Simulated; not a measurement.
# Te2S3: a trial structure relaxed

Aim: relax Te2S3 from this start, A-type sesquioxide type (P-3m1, No. 164), and see where it ends.

Program: an electronic-structure code. Level of theory: DFT r2SCAN, scalar-relativistic, plane waves, PAW. These are calculated values, not measurements.

## (1) Starting point

The structure is trigonal, space group P-3m1 (No. 164). The conventional cell has a = 4.540 Å, b = 4.540 Å, c = 7.063 Å, α = 90.00°, β = 90.00°, γ = 120.00°. Te (site symmetry 3m) has 7 S at 2.73 to 3.14 Å as nearest neighbours. S (site symmetry -3m) is surrounded by 6 Te at 3.14 Å. S (site symmetry 3m) has 4 Te at 2.73 to 2.83 Å as nearest neighbours.

Structure file:

```cif
data_structure
_symmetry_space_group_name_H-M 'P-3m1'
_symmetry_Int_Tables_number 164
_cell_length_a 4.5397
_cell_length_b 4.5397
_cell_length_c 7.0631
_cell_angle_alpha 90.000
_cell_angle_beta 90.000
_cell_angle_gamma 120.000
_cell_volume 126.06
loop_
_atom_site_label
_atom_site_type_symbol
_atom_site_symmetry_multiplicity
_atom_site_Wyckoff_symbol
_atom_site_fract_x
_atom_site_fract_y
_atom_site_fract_z
_atom_site_occupancy
Te1 Te 2 d 0.33333 0.66667 0.24500 1
S1 S 1 a 0.00000 0.00000 0.00000 1
S2 S 2 d 0.33333 0.66667 0.64500 1
```

## (2) A first look at the start

The input, input.yaml:

```yaml
crystal:
  lattice:
    - [4.5397245952, 0.0, 0.0]
    - [-2.2698622976, 3.9315168256, 0.0]
    - [0.0, 0.0, 7.0630740529]
  atoms:
    - { symbol: Te, position: [0.3333333333, 0.6666666667, 0.245] }
    - { symbol: Te, position: [0.6666666667, 0.3333333333, 0.755] }
    - { symbol: S, position: [0.0, 0.0, 0.0] }
    - { symbol: S, position: [0.3333333333, 0.6666666667, 0.645] }
    - { symbol: S, position: [0.6666666667, 0.3333333333, 0.355] }
basis:
  ecutwfc: 500
kpoints:
  mp_grid: { grid: [6, 6, 4] }
hamiltonian:
  xc: r2scan
scf:
  occupations: { method: gaussian, width: 0.1 }
  lower_state_search: "off"
output:
  forces: true
  stress: true
  eigenvalues: true
```

The run is started by

```sh
> dft run input.yaml --threads 1 --pin off --max-ram 2560MiB --backend cpu --events-out ev --progress --plain --runs-dir out
```

Standard output (excerpt; [...] marks lines left out):

```text
Warning: RAYON_NUM_THREADS=1 ignored (pool sized by the plan → 1); use --threads N
[...]
Pseudopotentials: kind: paw
Pseudopotential: Te, paw, valence charge 16, recommended cutoff 500 eV (meta_gga), Te.paw
Pseudopotential: S, paw, valence charge 6, recommended cutoff 500 eV (meta_gga), S.paw
Functional definition: r2SCAN
[...]
Crystal: 5 atoms, lattice volume = 126.062 Å³
Basis set: ecut = 500 eV, 3199 PW (Γ), exchange–correlation on 144×144×216 points (64 copies of the dense FFT grid, shifted against one another)
Bands: 30, of which v1, the nominal top of the filled ones, is band 25 counted from 1 (24 counted from 0)
Symmetry: 12 space group operations
[...]
SCF converged after 7 iterations
Free energy (F): -16704.768362 eV
[...]
E sigma→0 (E₀):  -16704.759952 eV
Entropy (-TS):   -0.016821 eV (-3.364 meV/atom)
Fermi energy:    7.828990 eV
[...]
--- Forces (eV/Å), atoms counted from 1 ---
  atom   1  Te     0.00000000     0.00000000    -0.47769595
  atom   2  Te     0.00000000    -0.00000000     0.47769595
  atom   3  S     -0.00000000     0.00000000     0.00000000
  atom   4  S      0.00000000     0.00000000     0.14078453
  atom   5  S     -0.00000000    -0.00000000    -0.14078453
[...]
--- Stress (GPa, compression-positive) ---
       -2.760009       0.000000       0.000000
        0.000000      -2.760009      -0.000000
       -0.000000      -0.000000      -2.388157
  P = ⅓ Tr σ = -2.6361 GPa (-26.361 kbar)
--- Band table (eV; the first three rows and the last of 24) ---
[...]
```

Run time: 25 s. Hardware: 1 thread of Arm Neoverse N1, shared host; peak memory 0.69 GiB.

From the probe: pressure -2.6 GPa, largest force 0.48 eV/Å, gap on this mesh none (metal). Stress or forces are large, so a loose relaxation on a coarse mesh comes first.

(Part 1 of 3 ends here.)
